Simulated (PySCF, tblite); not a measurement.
**C₄H₁₂AsBN₂: geometry, infrared bands and NMR shifts**

Aim: predict the infrared bands and NMR shifts of C₄H₁₂AsBN₂ (`[H][As@OH24+]([H])(C)[B@@-](N)(C#C)NC`).

Computed with tblite 0.8.0 and PySCF 2.14.0, with density-fitted response routines of our own, on a single molecule in the gas phase. Atoms count from 0, in the outputs and in this text.

**1. The molecule as given**

20 atoms, charge 0, multiplicity 1; geometry from: force field or distance geometry start.

Bonds of the start (Å): C0–C1 1.20, C1–B2 1.55, B2–N3 1.56, B2–N4 1.55, N4–C5 1.47, B2–As6 2.06, As6–C7 1.98, C0–H8 1.06, N3–H9 1.04, N3–H10 1.03, N4–H11 1.05, C5–H12 1.10, C5–H13 1.11, C5–H14 1.10, As6–H15 1.56, As6–H16 1.56, C7–H17 1.12, C7–H18 1.11, C7–H19 1.11.

**2. Relaxing the molecule with GFN2-xTB**

Job settings and geometry (Å):

```
{"job": {"kind": "relax", "xc": "GFN2-xTB", "basis": "xTB"}, "charge": 0, "multiplicity": 1}
C     -0.905200     1.972700     1.718900
C     -0.688400     1.220100     0.803300
B     -0.376100     0.233700    -0.350100
N     -1.380600     0.493200    -1.511700
N     -0.476500    -1.232600     0.150600
C     -1.843800    -1.632800     0.500400
As     1.529800     0.607200    -1.028300
C      2.523000     0.046400     0.589800
H     -1.110600     2.639400     2.517200
H     -1.135100    -0.159500    -2.283300
H     -1.235500     1.456600    -1.858700
H     -0.160300    -1.857500    -0.632500
H     -2.520000    -1.597800    -0.369300
H     -2.237200    -0.987200     1.310000
H     -1.824700    -2.666400     0.885200
H      1.781000     2.147300    -1.050400
H      1.933600    -0.480400    -2.069200
H      2.311200    -1.033700     0.795900
H      2.201200     0.660800     1.458600
H      3.609100     0.181200     0.420500
```

Launch:

```bash
OMP_NUM_THREADS=1 python probes_run.py task.json out
```

The driver reads the jobs from task.json and runs them one after another.

Output:

```text
step      E/eV     max force
  0    -652.64044    2.213
  1    -652.86798    1.755
  2    -653.20379    2.596
  3    -653.20961    6.085
  4    -653.42131    1.009
  5    -653.55092    1.254
  6    -653.72038    2.117
  7    -653.79149    1.424
  8    -653.88328    0.763
  9    -653.96837    1.452
 10    -654.07967    1.582
 11    -654.18194    1.234
 12    -654.28283    0.973
 13    -654.38363    1.025
 14    -654.47985    1.137
 15    -654.57488    0.992
 16    -654.64578    0.613
 17    -654.69461    0.628
 18    -654.74199    0.771
 19    -654.79794    0.712
 20    -654.84275    0.473
 21    -654.87173    0.446
 22    -654.89037    0.377
 23    -654.90333    0.354
 24    -654.91389    0.322
 25    -654.92410    0.251
 26    -654.93592    0.270
 27    -654.95037    0.352
 28    -654.96837    0.384
 29    -654.98572    0.350
 30    -655.00287    0.282
 31    -655.01947    0.329
 32    -655.04059    0.584
 33    -655.06982    0.723
 34    -655.10690    0.983
 35    -655.11447    0.800
 36    -655.16624    0.896
 37    -655.19432    0.588
 38    -655.23106    0.556
 39    -655.27439    0.489
 40    -655.29582    0.375
 41    -655.31439    0.342
 42    -655.32529    0.204
 43    -655.33227    0.187
 44    -655.33774    0.166
 45    -655.34033    0.121
 46    -655.34255    0.138
 47    -655.34545    0.182
 48    -655.34918    0.178
 49    -655.35246    0.157
 50    -655.35460    0.145
 51    -655.35579    0.179
 52    -655.35667    0.147
 53    -655.35769    0.091
 54    -655.35891    0.092
 55    -655.36049    0.159
 56    -655.36206    0.172
 57    -655.36329    0.105
 58    -655.36430    0.063
 59    -655.36560    0.099
 60    -655.36751    0.136
 61    -655.36986    0.129
 62    -655.37221    0.105
 63    -655.37453    0.174
 64    -655.37673    0.196
 65    -655.37855    0.131
 66    -655.37994    0.076
 67    -655.38105    0.066
 68    -655.38200    0.078
 69    -655.38282    0.082
 70    -655.38354    0.071
 71    -655.38431    0.072
 72    -655.38534    0.130
 73    -655.38697    0.122
 74    -655.38907    0.135
 75    -655.39148    0.123
 76    -655.39385    0.133
 77    -655.39635    0.297
 78    -655.39865    0.153
 79    -655.40149    0.205
 80    -655.40446    0.154
 81    -655.40748    0.126
 82    -655.40916    0.111
 83    -655.41081    0.147
 84    -655.41244    0.122
 85    -655.41493    0.106
 86    -655.41801    0.129
 87    -655.42163    0.142
 88    -655.42545    0.147
 89    -655.43085    0.148
 90    -655.43643    0.225
 91    -655.44266    0.184
 92    -655.44594    0.107
 93    -655.44774    0.111
 94    -655.44942    0.114
 95    -655.45213    0.147
 96    -655.45476    0.202
 97    -655.45702    0.129
 98    -655.45993    0.121
 99    -655.46324    0.179
100    -655.46663    0.220
101    -655.47126    0.197
102    -655.47618    0.166
103    -655.48113    0.159
104    -655.48543    0.227
105    -655.48788    0.108
106    -655.48966    0.107
107    -655.49144    0.094
108    -655.49370    0.099
109    -655.49528    0.116
110    -655.49602    0.058
111    -655.49644    0.051
112    -655.49710    0.073
113    -655.49784    0.061
114    -655.49839    0.060
115    -655.49873    0.036
116    -655.49903    0.049
117    -655.49934    0.056
118    -655.49963    0.051
119    -655.49987    0.055
120    -655.50007    0.033
121    -655.50035    0.045
122    -655.50079    0.065
123    -655.50145    0.110
124    -655.50230    0.148
125    -655.50326    0.135
126    -655.50407    0.067
127    -655.50456    0.044
128    -655.50485    0.040
129    -655.50504    0.026
130    -655.50522    0.032
131    -655.50550    0.039
132    -655.50585    0.046
133    -655.50617    0.045
134    -655.50642    0.033
135    -655.50662    0.037
136    -655.50682    0.033
137    -655.50703    0.034
138    -655.50728    0.040
139    -655.50754    0.047
140    -655.50778    0.049
141    -655.50804    0.042
142    -655.50838    0.044
143    -655.50889    0.067
144    -655.50963    0.085
145    -655.51053    0.082
146    -655.51137    0.065
147    -655.51204    0.047
148    -655.51249    0.041
149    -655.51285    0.046
150    -655.51321    0.062
151    -655.51366    0.070
152    -655.51423    0.053
153    -655.51494    0.055
154    -655.51586    0.064
155    -655.51678    0.086
156    -655.51736    0.053
157    -655.51779    0.069
158    -655.51818    0.046
159    -655.51866    0.080
160    -655.51897    0.041
161    -655.51933    0.049
162    -655.51975    0.056
163    -655.52011    0.049
164    -655.52050    0.041
165    -655.52091    0.037
166    -655.52120    0.033
167    -655.52139    0.032
168    -655.52154    0.028
169    -655.52173    0.029
170    -655.52194    0.030
171    -655.52210    0.028
172    -655.52219    0.020
173    -655.52225    0.013
174    -655.52228    0.015
175    -655.52233    0.019
176    -655.52237    0.015
177    -655.52243    0.021
178    -655.52248    0.022
179    -655.52255    0.022
180    -655.52265    0.026
181    -655.52278    0.028
182    -655.52290    0.031
183    -655.52298    0.016
184    -655.52303    0.014
185    -655.52307    0.013
186    -655.52310    0.013
187    -655.52313    0.014
188    -655.52316    0.013
189    -655.52322    0.019
190    -655.52330    0.022
191    -655.52341    0.024
192    -655.52354    0.026
193    -655.52369    0.030
194    -655.52387    0.035
195    -655.52410    0.035
196    -655.52435    0.034
197    -655.52457    0.033
198    -655.52475    0.027
199    -655.52492    0.029
200    -655.52508    0.029
201    -655.52524    0.026
202    -655.52534    0.023
203    -655.52540    0.018
204    -655.52547    0.022
205    -655.52554    0.019
206    -655.52560    0.016
207    -655.52564    0.019
208    -655.52567    0.010
209    -655.52569    0.008
```

Step by step: (not every step is listed)

| step | energy from step 0 (eV) | largest force (eV/Å) |
| --- | --- | --- |
| 0 | 0.0000 | 2.2130 |
| 1 | -0.2275 | 1.7547 |
| 2 | -0.5634 | 2.5959 |
| 3 | -0.5692 | 6.0848 |
| 4 | -0.7809 | 1.0088 |
| 5 | -0.9105 | 1.2537 |
| 6 | -1.0799 | 2.1171 |
| 7 | -1.1510 | 1.4235 |
| 8 | -1.2428 | 0.7626 |
| 27 | -2.3099 | 0.3516 |
| 46 | -2.7021 | 0.1376 |
| 65 | -2.7381 | 0.1315 |
| 84 | -2.7720 | 0.1223 |
| 103 | -2.8407 | 0.1591 |
| 122 | -2.8604 | 0.0646 |
| 141 | -2.8676 | 0.0422 |
| 160 | -2.8785 | 0.0410 |
| 179 | -2.8821 | 0.0223 |
| 198 | -2.8843 | 0.0275 |
| 204 | -2.8850 | 0.0224 |
| 205 | -2.8851 | 0.0193 |
| 206 | -2.8852 | 0.0164 |
| 207 | -2.8852 | 0.0188 |
| 208 | -2.8852 | 0.0105 |
| 209 | -2.8853 | 0.0078 |

Close pairs (by a distance rule), those that changed most:

| bond | before (Å) | after (Å) | change (Å) |
| --- | --- | --- | --- |
| B2–As6 | 2.057 | 3.418 | +1.361 |
| B2–N4 | 1.553 | 1.402 | -0.151 |
| B2–N3 | 1.557 | 1.414 | -0.143 |
| As6–H15 | 1.561 | 1.500 | -0.060 |
| As6–H16 | 1.559 | 1.514 | -0.045 |
| N4–H11 | 1.051 | 1.010 | -0.040 |
| N3–H9 | 1.040 | 1.007 | -0.033 |
| N3–H10 | 1.034 | 1.004 | -0.030 |

The next job starts from the end point, and lists it.

**3. Harmonic vibrations with GFN2-xTB**

Job settings and geometry (Å):

```
{"job": {"kind": "ir", "xc": "GFN2-xTB", "basis": "xTB"}, "charge": 0, "multiplicity": 1}
C     -1.591276     1.907707     1.940448
C     -1.402040     1.257406     0.947153
B     -1.152591     0.444828    -0.322761
N     -0.848760     1.121925    -1.526871
N     -1.161520    -0.956639    -0.286777
C     -1.432418    -1.801156     0.849518
As     1.953135    -0.272838    -1.556753
C      2.206866     0.018491     0.368628
H     -1.759806     2.476205     2.809806
H     -0.846997     0.650011    -2.415933
H     -0.921771     2.120342    -1.609553
H     -1.010587    -1.471931    -1.142405
H     -2.361246    -2.367160     0.714448
H     -1.534073    -1.178562     1.736465
H     -0.619853    -2.515476     1.013343
H      2.369458     1.111503    -1.958571
H      3.378301    -0.728864    -1.786165
H      2.219603    -0.942742     0.882613
H      1.372502     0.597270     0.760023
H      3.137925     0.540361     0.580308
```

Output:

```text
mode    cm-1     km/mol
  1      33.4      1.42
  2      35.5      0.77
  3      47.4      1.16
  4      84.4      2.51
  5      97.3      6.23
  6     116.7      0.72
  7     119.3      1.08
  8     129.0      0.78
  9     156.1      0.14
 10     221.3      0.69
 11     232.9      0.45
 12     237.7      1.67
 13     377.3      6.06
 14     456.0    159.79
 15     470.6     21.32
 16     499.0     35.79
 17     514.1     37.62
 18     577.8     93.25
 19     584.9    213.22
 20     656.1      0.57
 21     680.8     11.68
 22     689.4      7.08
 23     692.9     17.70
 24     695.6     15.40
 25     830.5      7.97
 26     887.5     89.90
 27     912.0     65.85
 28    1022.8    153.94
 29    1052.8     40.42
 30    1115.2      1.64
 31    1128.2     16.77
 32    1266.5    133.55
 33    1296.5    107.12
 34    1312.8      3.58
 35    1413.9     32.73
 36    1453.9    180.07
 37    1457.9      2.99
 38    1467.8     15.27
 39    1484.2      4.02
 40    1503.4     20.28
 41    1518.5    121.62
 42    1856.8    906.65
 43    1937.3    695.64
 44    2226.6     12.19
 45    2912.1     71.78
 46    2946.4     68.05
 47    2980.6     44.15
 48    2995.1     23.59
 49    3006.5     23.85
 50    3030.8     16.08
 51    3355.6      4.79
 52    3420.7     13.06
 53    3478.2      7.31
 54    3538.8      1.61
```

The strongest bands and the atoms that carry them (share of the mass-weighted mode):

| cm⁻¹ | km/mol | atoms |
| --- | --- | --- |
| 456 | 159.8 | H10 58 %, H9 20 %, N3 12 % |
| 585 | 213.2 | H11 64 %, C7 13 % |
| 1023 | 153.9 | H15 49 %, H16 49 % |
| 1266 | 133.6 | B2 52 %, N3 14 % |
| 1454 | 180.1 | N4 30 %, B2 23 %, H14 12 % |
| 1518 | 121.6 | H9 38 %, H10 38 %, N3 15 % |
| 1857 | 906.6 | H16 98 % |
| 1937 | 695.6 | H15 98 % |

The optimised geometry no longer has the bonds of the starting formula, so what follows describes that rearranged structure.

**4. Shielding tensors: PBE0/pcSseg-1**

Same as in step 3 but for these lines:

```diff
@@ -1,2 +1,2 @@
-{"job": {"kind": "ir", "xc": "GFN2-xTB", "basis": "xTB"}, "charge": 0, "multiplicity": 1}
+{"job": {"kind": "nmr", "xc": "PBE0", "basis": "pcSseg-1"}, "charge": 0, "multiplicity": 1}
 C     -1.591276     1.907707     1.940448
```

Level: GIAO PBE0/pcSseg-1 NMR shielding, non-relativistic, gas phase.

Output:

```text
coarse grid: 73136 points
cycle   1  E = -2528.8912429862  dE = -1.677e-01  |g| = 8.727e-01  |ddm| = 3.922e+00
cycle   2  E = -2528.8518735436  dE =  3.937e-02  |g| = 8.413e-01  |ddm| = 1.141e+00
cycle   3  E = -2528.9667751158  dE = -1.149e-01  |g| = 2.716e-01  |ddm| = 7.588e-01
cycle   4  E = -2528.9830202324  dE = -1.625e-02  |g| = 1.044e-01  |ddm| = 2.338e-01
cycle   5  E = -2528.9854760102  dE = -2.456e-03  |g| = 2.205e-02  |ddm| = 8.009e-02
cycle   6  E = -2528.9855922674  dE = -1.163e-04  |g| = 3.357e-03  |ddm| = 1.845e-02
cycle   7  E = -2528.9855948522  dE = -2.585e-06  |g| = 8.599e-04  |ddm| = 4.416e-03
final grid: 155568 points
cycle   8  E = -2528.9855681937  dE = -9.644e-09  |g| = 1.073e-03  |ddm| = 2.895e-03
cycle   9  E = -2528.9855679754  dE =  2.183e-07  |g| = 1.518e-03  |ddm| = 2.524e-03
cycle  10  E = -2528.9855684162  dE = -4.408e-07  |g| = 3.007e-04  |ddm| = 1.331e-03
cycle  11  E = -2528.9855684381  dE = -2.193e-08  |g| = 4.594e-05  |ddm| = 2.310e-04
cycle  12  E = -2528.9855684386  dE = -5.302e-10  |g| = 9.629e-06  |ddm| = 4.584e-05
converged SCF energy = -2528.9855684386

GIAO shielding tensors (ppm)
atom      isotropic    diamagn.    paramagn.     s11        s22        s33       span
  0 C       87.656     262.336    -174.680     13.482     14.906    234.580    221.098
  1 C       95.465     257.384    -161.919     -5.509     -1.556    293.461    298.969
  2 B       82.251     195.747    -113.496     51.360     84.727    110.665     59.305
  3 N      187.973     317.105    -129.133    132.711    207.652    223.556     90.844
  4 N      178.715     322.876    -144.161    107.539    210.043    218.563    111.024
  5 C      153.074     243.124     -90.050    130.932    142.794    185.495     54.563
  6 As    1749.910    2875.764   -1125.854   1612.791   1732.592   1904.347    291.556
  7 C      189.274     250.661     -61.387    181.752    191.729    194.341     12.589
  8 H       29.626      34.013      -4.387     24.833     24.879     39.167     14.334
  9 H       29.610      31.939      -2.329     24.675     27.666     36.489     11.815
 10 H       29.066      30.958      -1.893     23.861     26.136     37.199     13.338
 11 H       29.213      34.093      -4.880     22.769     30.022     34.847     12.078
 12 H       28.768      26.496       2.272     23.481     26.297     36.526     13.046
 13 H       28.137      29.503      -1.366     23.946     28.822     31.644      7.698
 14 H       28.859      29.668      -0.810     23.375     28.009     35.191     11.816
 15 H       28.842      30.341      -1.499     22.310     24.102     40.113     17.803
 16 H       28.700      29.375      -0.675     21.150     23.685     41.265     20.115
 17 H       31.229      31.773      -0.544     27.182     27.649     38.857     11.675
 18 H       30.578      33.456      -2.878     24.025     28.729     38.981     14.956
 19 H       30.248      29.848       0.400     23.260     27.893     39.592     16.331
```

It took 60 s on 1 thread of Arm Neoverse V1, shared host; peak memory 0.96 GiB.

The references, computed at this level on geometries of the same kind, shield at (ppm): ¹H TMS 31.72, ¹³C TMS 186.9, ¹⁵N NH3 267.7, ¹¹B BF3·OEt2 100.1, ⁷⁵As AsH3 1989. Their shielding less the atom's gives the shift. The references are single molecules in the gas phase, so shifts against H2O, NH3, PH3, H3PO4 or CFCl3 are not on the usual liquid scales and can be off by tens of ppm. Shifts against hydride references such as AlH4− lie on their own scale. Each atom is listed at this fixed geometry, with no averaging over motion; a spectrum would average atoms that exchange fast.

| atoms | σ (ppm) | δ (ppm) |
| --- | --- | --- |
| C0 | 87.7 | 99.3 |
| C1 | 95.5 | 91.5 |
| C5 | 153.1 | 33.9 |
| C7 | 189.3 | -2.3 |
| H13 | 28.14 | 3.58 |
| H16 | 28.70 | 3.02 |
| H12 | 28.77 | 2.95 |
| H15 | 28.84 | 2.88 |
| H14 | 28.86 | 2.86 |
| H10 | 29.07 | 2.65 |
| H11 | 29.21 | 2.50 |
| H9 | 29.61 | 2.11 |
| H8 | 29.63 | 2.09 |
| H19 | 30.25 | 1.47 |
| H18 | 30.58 | 1.14 |
| H17 | 31.23 | 0.49 |
| B2 | 82.3 | 17.8 |
| N4 | 178.7 | 89.0 |
| N3 | 188.0 | 79.8 |
| As6 | 1750 | 239 |

Charges from the same density, by scheme (e):

| atoms | Mulliken | IAO | Hirshfeld | ESP fit |
| --- | --- | --- | --- | --- |
| C0 | -0.29 | -0.22 | -0.10 | -0.51 |
| C1 | -0.04 | -0.14 | -0.11 | 0.16 |
| B2 | 0.56 | 0.23 | 0.16 | -0.05 |
| N3 | -0.49 | -0.58 | -0.25 | -0.63 |
| N4 | -0.56 | -0.41 | -0.18 | -0.08 |
| C5 | -0.10 | -0.29 | -0.06 | -0.29 |
| As6 | -0.10 | 0.22 | 0.13 | -0.16 |
| C7 | -0.44 | -0.60 | -0.17 | -0.01 |

Mayer bond orders: C0–C1 2.53, C1–B2 0.92, B2–N3 1.19, B2–N4 1.19, N4–C5 0.98, B2–As6 -0.02, As6–C7 1.05.

The fields below are evaluated on a grid from the run's orbitals.

Frontier orbitals at PBE0/pcSseg-1, with the share of their density that lies nearest to each atom:

| orbital | energy (eV) | lies on |
| --- | --- | --- |
| HOMO | -6.63 | N4 44 %; N3 25 % |
| LUMO | 0.15 | C0, C1 about 24 % each; B2 22 %; H8 9 % |

ELF in a plane through or near 5 of the atoms.

Values, 10 rows by 14 columns:
```
0.00 0.00 0.00 0.00 0.00 0.00 0.00 0.00 0.00 0.00 0.00 0.00 0.00 0.00
0.00 0.00 0.00 0.00 0.00 0.00 0.00 0.00 0.00 0.00 0.00 0.00 0.00 0.00
0.00 0.00 0.00 0.00 0.00 0.00 0.08 0.11 0.01 0.17 0.05 0.00 0.00 0.00
0.00 0.00 0.06 0.98 0.96 0.01 0.43 0.20 0.16 0.39 0.23 0.00 0.00 0.00
0.00 0.00 0.13 0.99 0.97 0.12 0.57 0.63 0.15 0.44 0.12 0.00 0.00 0.00
0.00 0.03 0.62 0.54 0.73 0.48 0.05 0.78 0.86 0.19 0.00 0.00 0.00 0.00
0.00 0.04 0.96 0.84 0.61 0.87 0.04 0.74 0.72 0.40 0.47 0.01 0.00 0.00
0.00 0.00 0.02 0.07 0.14 0.20 0.00 0.01 0.23 0.97 1.00 0.07 0.00 0.00
0.00 0.00 0.00 0.00 0.00 0.00 0.00 0.01 0.05 0.14 0.26 0.00 0.00 0.00
0.00 0.00 0.00 0.00 0.00 0.00 0.00 0.00 0.00 0.00 0.00 0.00 0.00 0.00
```
The map spans 12.8 Å across and 10.2 Å up, centred on the molecule. Atoms in the plane (x, y in Å): B2 (0.9, 0.6), N4 (1.0, -0.8), As6 (-2.4, -0.3), H12 (2.5, -2.2), H15 (-3.0, 1.0).

On the surface of density 0.002 e/bohr³ the electrostatic potential runs from -0.91 V near C1 to 1.45 V near H9.

**5. What came out**

| quantity | value |
| --- | --- |
| strongest single infrared mode (GFN2-xTB) | 1857 cm⁻¹, 907 km/mol |
| zero-point energy (GFN2-xTB) | 96.1 kcal/mol |
| ¹³C shifts against TMS (PBE0/pcSseg-1) | 99.3, 91.5, 33.9, -2.3 ppm |
| ¹H shifts against TMS (PBE0/pcSseg-1) | 3.58, 3.02, 2.95, 2.88, 2.86, 2.65, 2.50, 2.11, 2.09, 1.47, 1.14, 0.49 ppm |
| ¹¹B shifts against BF3·OEt2 (PBE0/pcSseg-1) | 17.8 ppm |
| ¹⁵N shifts against NH3 (PBE0/pcSseg-1) | 89.0, 79.8 ppm |
| ⁷⁵As shifts against AsH3 (PBE0/pcSseg-1) | 239 ppm |
| surface potential, least and greatest | -0.91 V and 1.45 V |

In words: Over 209 steps the energy fell by 2.885 eV; of the close pairs, B2–As6 changed most, 2.057 to 3.418 Å. No mode is imaginary among the 54: a minimum at this level. The strongest single mode, at 1857 cm⁻¹, moves mainly H16. GFN2-xTB is a fitted tight-binding method: band positions and strengths are rough. Its intensities can rank the bands wrongly. The structure rearranged or came apart on optimisation; the results belong to the end geometry, not to the formula as drawn. Shifts at one fixed geometry are not the observed spectrum, which averages over the motion. Spin-orbit coupling is left out, which matters for shieldings and couplings at and beside the heavy atoms.
